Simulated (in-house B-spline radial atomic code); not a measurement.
**Er³⁷⁺: excited configurations in jj coupling**

Wanted: excitation energies of Er³⁷⁺ as differences of total energies (ΔSCF).

The numbers are computed with in-house B-spline radial atomic code version 1 (Dirac-Hartree-Fock, average of configuration, Fermi nucleus, basis-set limit), except any that are marked as measured or tabulated.

### 1 Starting point

* element: erbium (Z = 68)
* charge: +37
* electrons: 31
* configuration: 1s2 2s2 2p6 3s2 3p6 3d10 4s2 4p-1
* Hamiltonian: Dirac-Coulomb
* nucleus: Fermi, rms radius 5.252 fm

In configurations, a minus sign after the shell means j = l − 1/2 and a plus sign j = l + 1/2; the count of electrons follows.

Input settings:

```ini
Z = 68
electrons = 31.0
configuration = 1s2 2s2 2p6 3s2 3p6 3d10 4s2 4p-1
hamiltonian = dirac
method = hf
spin_polarised = False
nucleus = fermi
rms_radius = 5.2516
mass_number = 166
atomic_mass = 165.930301067
speed_of_light = 137.035999084
```

The reference is known from an earlier run: -12275.902257 hartree in all. Up to eight levels, counted from the top:

```tsv
orbital	occupation	energy (eV)	<r> (bohr)
2p3/2	4	-10020.9	0.07863
3s1/2	2	-3771.54	0.2206
3p1/2	2	-3561.43	0.2106
3p3/2	4	-3354.90	0.2232
3d3/2	4	-3009.14	0.1962
3d5/2	6	-2963.98	0.2001
4s1/2	2	-1757.87	0.4481
4p1/2	1	-1680.28	0.4456
```

### 2 1s2 2s2 2p6 3s2 3p6 3d10 4s1 4p+1 4d-1

Changes to the settings of step 1:

```diff
@@ -2,3 +2,3 @@
 electrons = 31.0
-configuration = 1s2 2s2 2p6 3s2 3p6 3d10 4s2 4p-1
+configuration = 1s2 2s2 2p6 3s2 3p6 3d10 4s1 4p+1 4d-1
 hamiltonian = dirac
```

From the run's result record (rounded, not every field):

```text
{
  "status": "converged",
  "scf [iteration, energy, orbital gradient]": [
    [1, -12165.1576397, 7.08],
    [2, -12259.7492254, 1.36],
    [3, -12262.6535535, 0.548],
    [4, -12263.1466923, 0.225],
    [5, -12263.2419898, 0.0405],
    [6, -12263.2454687, 0.000273],
    [7, -12263.2454689, 7.5e-06],
    [8, -12263.2454689, 1.96e-07]
  ],
  "energy [hartree]": {"total": -12263.2454689, "kinetic": 13597.2424459, "nuclear": -28328.5625984, "coulomb": 2681.28923926, "exact_exchange": -213.21455566},
  "breit [hartree]": {"gaunt": 13.79374, "retardation": -1.424973, "frequency_dependence": -0.2124511},
  "qed [hartree]": {"self_energy": 10.13767, "uehling": -1.73941, "wichmann_kroll": 0.06058403},
  "recoil [hartree]": 0.02664897,
  "total_with_corrections [hartree]": -12242.6036607,
  "orbitals [hartree, bohr; first row names the columns]": [
    ["name", "occ", "eps", "<r>"],
    ["1s1/2", 2.0, -2184.86, 0.020365],
    ["2s1/2", 2.0, -420.03686, 0.085678],
    ["2p1/2", 2.0, -402.26106, 0.071429],
    ["2p3/2", 4.0, -368.3447, 0.078617],
    ["3s1/2", 2.0, -138.60544, 0.22089],
    ["3p1/2", 2.0, -130.86335, 0.21075],
    ["3p3/2", 4.0, -123.38509, 0.22313],
    ["3d3/2", 4.0, -110.67799, 0.19613],
    ["3d5/2", 6.0, -108.99121, 0.2001],
    ["4s1/2", 1.0, -64.748083, 0.44779],
    ["4p3/2", 1.0, -59.284678, 0.46384],
    ["4d3/2", 1.0, -54.306284, 0.45255]
  ],
  "sum_r [bohr^k]": {"-1": 416.6139, "1": 5.774524, "2": 1.668051},
  "energy_minus_base [hartree]": 12.6567882,
  "energy_minus_base_with_corrections [hartree]": 12.5807848
}
```

Wall time 0.75 s (1 thread, shared host).

energy_minus_base is the energy less that of the reference run.

### 3 Configuration 1s2 2s2 2p6 3s2 3p-1 3p+4 3d10 4s2 4p-1 8g-1

Changes to the settings of step 2:

```diff
@@ -2,3 +2,3 @@
 electrons = 31.0
-configuration = 1s2 2s2 2p6 3s2 3p6 3d10 4s1 4p+1 4d-1
+configuration = 1s2 2s2 2p6 3s2 3p-1 3p+4 3d10 4s2 4p-1 8g-1
 hamiltonian = dirac
```

From the record:

```text
{
  "status": "converged",
  "scf [iteration, energy, orbital gradient]": [
    [1, -12054.9988359, 49.4],
    [2, -12109.8803518, 65.1],
    [3, -12091.4012808, 6.8],
    [4, -12151.7922301, 2.63],
    [5, -12155.548831, 1.09],
    [6, -12156.4410294, 0.659],
    [7, -12156.6869444, 0.217],
    [8, -12156.6930801, 0.0378],
    [9, -12156.6931924, 0.00444],
    [10, -12156.6931944, 0.00114],
    [11, -12156.6931946, 8.36e-05],
    [12, -12156.6931946, 4e-05],
    [13, -12156.6931946, 7.31e-06],
    [14, -12156.6931946, 1.21e-06],
    [15, -12156.6931946, 1.21e-07]
  ],
  "energy [hartree]": {"total": -12156.6931946, "kinetic": 13482.7362703, "nuclear": -28006.4860167, "coulomb": 2573.65900461, "exact_exchange": -206.60245278},
  "breit [hartree]": {"gaunt": 13.57409, "retardation": -1.395795, "frequency_dependence": -0.2105326},
  "qed [hartree]": {"self_energy": 10.17789, "uehling": -1.746369, "wichmann_kroll": 0.06081235},
  "recoil [hartree]": 0.02670067,
  "total_with_corrections [hartree]": -12136.2063993,
  "orbitals [hartree, bohr; first row names the columns]": [
    ["name", "occ", "eps", "<r>"],
    ["1s1/2", 2.0, -2189.6979, 0.020363],
    ["2s1/2", 2.0, -424.23601, 0.08559],
    ["2p1/2", 2.0, -406.37648, 0.071444],
    ["2p3/2", 4.0, -372.59192, 0.078542],
    ["3s1/2", 2.0, -141.44295, 0.21966],
    ["3p1/2", 1.0, -126.4312, 0.19563],
    ["3p3/2", 4.0, -126.3557, 0.22186],
    ["3d3/2", 4.0, -113.65882, 0.19462],
    ["3d5/2", 6.0, -112.25383, 0.19853],
    ["4s1/2", 2.0, -66.401506, 0.44335],
    ["4p1/2", 1.0, -71.526702, 0.45352],
    ["8g7/2", 1.0, -11.420264, 2.2287]
  ],
  "sum_r [bohr^k]": {"-1": 411.8776, "1": 7.72996, "2": 7.180693},
  "energy_minus_base [hartree]": 119.209062,
  "energy_minus_base_with_corrections [hartree]": 118.978046
}
```

Wall time 1.6 s (1 thread, shared host).

### 4 1s2 2s2 2p6 3s2 3p6 3d-3 3d+6 4s2 4p-1 8d+1

Changes to the settings of step 3:

```diff
@@ -2,3 +2,3 @@
 electrons = 31.0
-configuration = 1s2 2s2 2p6 3s2 3p-1 3p+4 3d10 4s2 4p-1 8g-1
+configuration = 1s2 2s2 2p6 3s2 3p6 3d-3 3d+6 4s2 4p-1 8d+1
 hamiltonian = dirac
```

From the record:

```text
{
  "status": "converged",
  "scf [iteration, energy, orbital gradient]": [
    [1, -12079.3438159, 6.95],
    [2, -12175.0390455, 1.2],
    [3, -12177.2579691, 0.511],
    [4, -12177.6547816, 0.217],
    [5, -12177.7375412, 0.033],
    [6, -12177.7398276, 0.000215],
    [7, -12177.7398277, 1.18e-05],
    [8, -12177.7398277, 1.94e-07]
  ],
  "energy [hartree]": {"total": -12177.7398277, "kinetic": 13522.5280607, "nuclear": -28063.3332117, "coulomb": 2570.91399698, "exact_exchange": -207.848673641},
  "breit [hartree]": {"gaunt": 13.71685, "retardation": -1.412603, "frequency_dependence": -0.2094567},
  "qed [hartree]": {"self_energy": 10.18788, "uehling": -1.747921, "wichmann_kroll": 0.0608767},
  "recoil [hartree]": 0.02671781,
  "total_with_corrections [hartree]": -12157.1174857,
  "orbitals [hartree, bohr; first row names the columns]": [
    ["name", "occ", "eps", "<r>"],
    ["1s1/2", 2.0, -2189.1638, 0.020366],
    ["2s1/2", 2.0, -424.41773, 0.08561],
    ["2p1/2", 2.0, -406.55981, 0.071339],
    ["2p3/2", 4.0, -372.74804, 0.078568],
    ["3s1/2", 2.0, -141.80801, 0.21947],
    ["3p1/2", 2.0, -133.9583, 0.20945],
    ["3p3/2", 4.0, -126.51948, 0.22172],
    ["3d3/2", 3.0, -114.0954, 0.19446],
    ["3d5/2", 6.0, -112.45665, 0.19828],
    ["4s1/2", 2.0, -66.457955, 0.44316],
    ["4p1/2", 1.0, -63.613121, 0.44],
    ["8d5/2", 1.0, -12.234088, 2.2535]
  ],
  "sum_r [bohr^k]": {"-1": 412.7136, "1": 7.76652, "2": 7.257696},
  "energy_minus_base [hartree]": 98.1624294,
  "energy_minus_base_with_corrections [hartree]": 98.0669598
}
```

Run time: 0.93 s. Hardware: 1 thread, shared host.

Radial density 4πr²n(r) and radial functions P(r) = rR(r):

```tsv
r (bohr)	4πr²n	3d5/2	4p1/2	8d5/2
0.00207	16.57	0.0001	0.0297	0.0000
0.00320	30.29	0.0005	0.0513	0.0001
0.00494	50.82	0.0017	0.0908	0.0004
0.00762	75.14	0.0056	0.1618	0.0013
0.0118	92.57	0.0188	0.2844	0.0042
0.0181	90.87	0.0580	0.4662	0.0130
0.0280	82.32	0.1710	0.6801	0.0380
0.0432	101.5	0.4496	0.7620	0.0979
0.0667	118.5	1.0113	0.4054	0.2089
0.103	87.51	1.8077	-0.5033	0.3191
0.159	95.23	2.3159	-1.1063	0.2173
0.245	68.11	1.8390	-0.0317	-0.2303
0.378	18.65	0.7217	1.6639	-0.2869
0.584	5.246	0.0964	1.2665	0.4576
0.901	0.2753	0.0025	0.2019	-0.4016
1.39	0.1716	0.0000	0.0041	0.4142
2.15	0.2784	0.0000	0.0000	-0.5276
3.31	0.1573	0.0000	0.0000	-0.3966
5.11	1.314e-05	0.0000	0.0000	-0.0036
7.89	2.818e-09	0.0000	0.0000	-0.0001
```

On the record's full grid the radial density has clear maxima near r = 0.015, 0.067, 0.16, 2.7 bohr.

### 5 1s2 2s2 2p6 3s2 3p6 3d-3 3d+6 4s2 4p-1 7s1

Changes to the settings of step 4:

```diff
@@ -2,3 +2,3 @@
 electrons = 31.0
-configuration = 1s2 2s2 2p6 3s2 3p6 3d-3 3d+6 4s2 4p-1 8d+1
+configuration = 1s2 2s2 2p6 3s2 3p6 3d-3 3d+6 4s2 4p-1 7s1
 hamiltonian = dirac
```

From the record:

```text
{
  "status": "converged",
  "scf [iteration, energy, orbital gradient]": [
    [1, -12084.9686651, 6.95],
    [2, -12180.7258393, 1.2],
    [3, -12182.9000279, 0.512],
    [4, -12183.2893699, 0.218],
    [5, -12183.3709121, 0.0323],
    [6, -12183.373117, 0.000175],
    [7, -12183.373117, 1.11e-05],
    [8, -12183.373117, 2.01e-07]
  ],
  "energy [hartree]": {"total": -12183.3731171, "kinetic": 13529.2611339, "nuclear": -28081.7826559, "coulomb": 2577.05360654, "exact_exchange": -207.90520166},
  "breit [hartree]": {"gaunt": 13.72156, "retardation": -1.412927, "frequency_dependence": -0.209364},
  "qed [hartree]": {"self_energy": 10.19377, "uehling": -1.748885, "wichmann_kroll": 0.06090948},
  "recoil [hartree]": 0.02674391,
  "total_with_corrections [hartree]": -12162.7413129,
  "orbitals [hartree, bohr; first row names the columns]": [
    ["name", "occ", "eps", "<r>"],
    ["1s1/2", 2.0, -2188.9335, 0.020366],
    ["2s1/2", 2.0, -424.21352, 0.085609],
    ["2p1/2", 2.0, -406.35025, 0.07134],
    ["2p3/2", 4.0, -372.53699, 0.078569],
    ["3s1/2", 2.0, -141.61324, 0.21947],
    ["3p1/2", 2.0, -133.75875, 0.20946],
    ["3p3/2", 4.0, -126.3197, 0.22173],
    ["3d3/2", 3.0, -113.89495, 0.19447],
    ["3d5/2", 6.0, -112.254, 0.1983],
    ["4s1/2", 2.0, -66.277697, 0.44316],
    ["4p1/2", 1.0, -63.427738, 0.44007],
    ["7s1/2", 1.0, -17.867422, 1.5985]
  ],
  "sum_r [bohr^k]": {"-1": 412.9849, "1": 7.111791, "2": 4.415246},
  "energy_minus_base [hartree]": 92.52914,
  "energy_minus_base_with_corrections [hartree]": 92.4431326
}
```

Wall time 0.82 s (1 thread, shared host).

### 6 1s2 2s2 2p6 3s2 3p6 3d-4 3d+5 4s2 4p-1 6p+1

Changes to the settings of step 5:

```diff
@@ -2,3 +2,3 @@
 electrons = 31.0
-configuration = 1s2 2s2 2p6 3s2 3p6 3d-3 3d+6 4s2 4p-1 7s1
+configuration = 1s2 2s2 2p6 3s2 3p6 3d-4 3d+5 4s2 4p-1 6p+1
 hamiltonian = dirac
```

From the record:

```text
{
  "status": "converged",
  "scf [iteration, energy, orbital gradient]": [
    [1, -12092.7133159, 6.95],
    [2, -12188.2523635, 1.18],
    [3, -12190.4614497, 0.497],
    [4, -12190.8558393, 0.21],
    [5, -12190.9380304, 0.0322],
    [6, -12190.9403017, 0.000239],
    [7, -12190.9403018, 1.22e-05],
    [8, -12190.9403018, 1.56e-07]
  ],
  "energy [hartree]": {"total": -12190.9403018, "kinetic": 13539.3608183, "nuclear": -28109.0643864, "coulomb": 2586.8340431, "exact_exchange": -208.070776825},
  "breit [hartree]": {"gaunt": 13.7635, "retardation": -1.415045, "frequency_dependence": -0.209195},
  "qed [hartree]": {"self_energy": 10.18419, "uehling": -1.747831, "wichmann_kroll": 0.06087394},
  "recoil [hartree]": 0.0267316,
  "total_with_corrections [hartree]": -12170.2770743,
  "orbitals [hartree, bohr; first row names the columns]": [
    ["name", "occ", "eps", "<r>"],
    ["1s1/2", 2.0, -2188.5005, 0.020366],
    ["2s1/2", 2.0, -423.82978, 0.085618],
    ["2p1/2", 2.0, -406.13425, 0.071385],
    ["2p3/2", 4.0, -372.05112, 0.078554],
    ["3s1/2", 2.0, -141.31981, 0.21953],
    ["3p1/2", 2.0, -133.75157, 0.20938],
    ["3p3/2", 4.0, -125.9044, 0.22186],
    ["3d3/2", 4.0, -113.64625, 0.19453],
    ["3d5/2", 5.0, -111.92343, 0.1984],
    ["4s1/2", 2.0, -66.040682, 0.44341],
    ["4p1/2", 1.0, -63.214691, 0.4402],
    ["6p3/2", 1.0, -23.785016, 1.1772]
  ],
  "sum_r [bohr^k]": {"-1": 413.3861, "1": 6.688545, "2": 3.117701},
  "energy_minus_base [hartree]": 84.9619553,
  "energy_minus_base_with_corrections [hartree]": 84.9073712
}
```

Run time: 0.8 s. Hardware: 1 thread, shared host.

### 7 Run with 1s2 2s2 2p6 3s2 3p6 3d10 4s2 4p+1

Changes to the settings of step 6:

```diff
@@ -2,3 +2,3 @@
 electrons = 31.0
-configuration = 1s2 2s2 2p6 3s2 3p6 3d-4 3d+5 4s2 4p-1 6p+1
+configuration = 1s2 2s2 2p6 3s2 3p6 3d10 4s2 4p+1
 hamiltonian = dirac
```

From the record:

```text
{
  "status": "converged",
  "scf [iteration, energy, orbital gradient]": [
    [1, -12175.2187024, 6.73],
    [2, -12270.5119699, 1.17],
    [3, -12273.0439436, 0.488],
    [4, -12273.4852473, 0.206],
    [5, -12273.574113, 0.0341],
    [6, -12273.5769109, 0.000223],
    [7, -12273.576911, 1.49e-05],
    [8, -12273.576911, 1.62e-07]
  ],
  "energy [hartree]": {"total": -12273.576911, "kinetic": 13614.1461113, "nuclear": -28355.5349404, "coulomb": 2683.27488187, "exact_exchange": -215.462963798},
  "breit [hartree]": {"gaunt": 13.80818, "retardation": -1.425168, "frequency_dependence": -0.2121021},
  "qed [hartree]": {"self_energy": 10.18049, "uehling": -1.746232, "wichmann_kroll": 0.06081606},
  "recoil [hartree]": 0.02676377,
  "total_with_corrections [hartree]": -12252.8841686,
  "orbitals [hartree, bohr; first row names the columns]": [
    ["name", "occ", "eps", "<r>"],
    ["1s1/2", 2.0, -2184.7572, 0.020366],
    ["2s1/2", 2.0, -420.10171, 0.085666],
    ["2p1/2", 2.0, -402.24651, 0.071427],
    ["2p3/2", 4.0, -368.38338, 0.078618],
    ["3s1/2", 2.0, -138.67682, 0.22056],
    ["3p1/2", 2.0, -130.87045, 0.21068],
    ["3p3/2", 4.0, -123.40277, 0.22311],
    ["3d3/2", 4.0, -110.63811, 0.19613],
    ["3d5/2", 6.0, -109.01157, 0.20005],
    ["4s1/2", 2.0, -64.635434, 0.44814],
    ["4p3/2", 1.0, -59.422174, 0.46353]
  ],
  "sum_r [bohr^k]": {"-1": 417.0106, "1": 5.768948, "2": 1.6588},
  "energy_minus_base [hartree]": 2.32534606,
  "energy_minus_base_with_corrections [hartree]": 2.30027695
}
```

Run time: 0.65 s. Hardware: 1 thread, shared host.

### 8 The excitation energies

| net move | configuration | energy above the reference (eV) | with Breit, QED, recoil (eV) | largest <r> (bohr) |
| --- | --- | --- | --- | --- |
| 4p1/2 → 4p3/2 | 1s2 2s2 2p6 3s2 3p6 3d10 4s2 4p+1 | 63.276 | 62.594 | 0.464 |
| 4p1/2, 4s → 4d3/2, 4p3/2 | 1s2 2s2 2p6 3s2 3p6 3d10 4s1 4p+1 4d-1 | 344.41 | 342.34 | 0.464 |
| 3d5/2 → 6p3/2 | 1s2 2s2 2p6 3s2 3p6 3d-4 3d+5 4s2 4p-1 6p+1 | 2311.93 | 2310.45 | 1.18 |
| 3d3/2 → 7s | 1s2 2s2 2p6 3s2 3p6 3d-3 3d+6 4s2 4p-1 7s1 | 2517.85 | 2515.51 | 1.60 |
| 3d3/2 → 8d5/2 | 1s2 2s2 2p6 3s2 3p6 3d-3 3d+6 4s2 4p-1 8d+1 | 2671.14 | 2668.54 | 2.25 |
| 3p1/2 → 8g7/2 | 1s2 2s2 2p6 3s2 3p-1 3p+4 3d10 4s2 4p-1 8g-1 | 3243.84 | 3237.56 | 2.23 |

What this shows: At the bottom stands 4p1/2 → 4p3/2 (63.276 eV), at the top 3p1/2 → 8g7/2 (3243.84 eV). 4 of them lie more than 2 % above the ionisation threshold that Koopmans' theorem gives (1680.28 eV), where such states can decay by emitting an electron. Two partly filled shells share a symmetry and can mix in the average, which may lower the energy, for: 3p1/2 → 8g7/2. These are averages over configurations, without correlation, not spectroscopic levels.
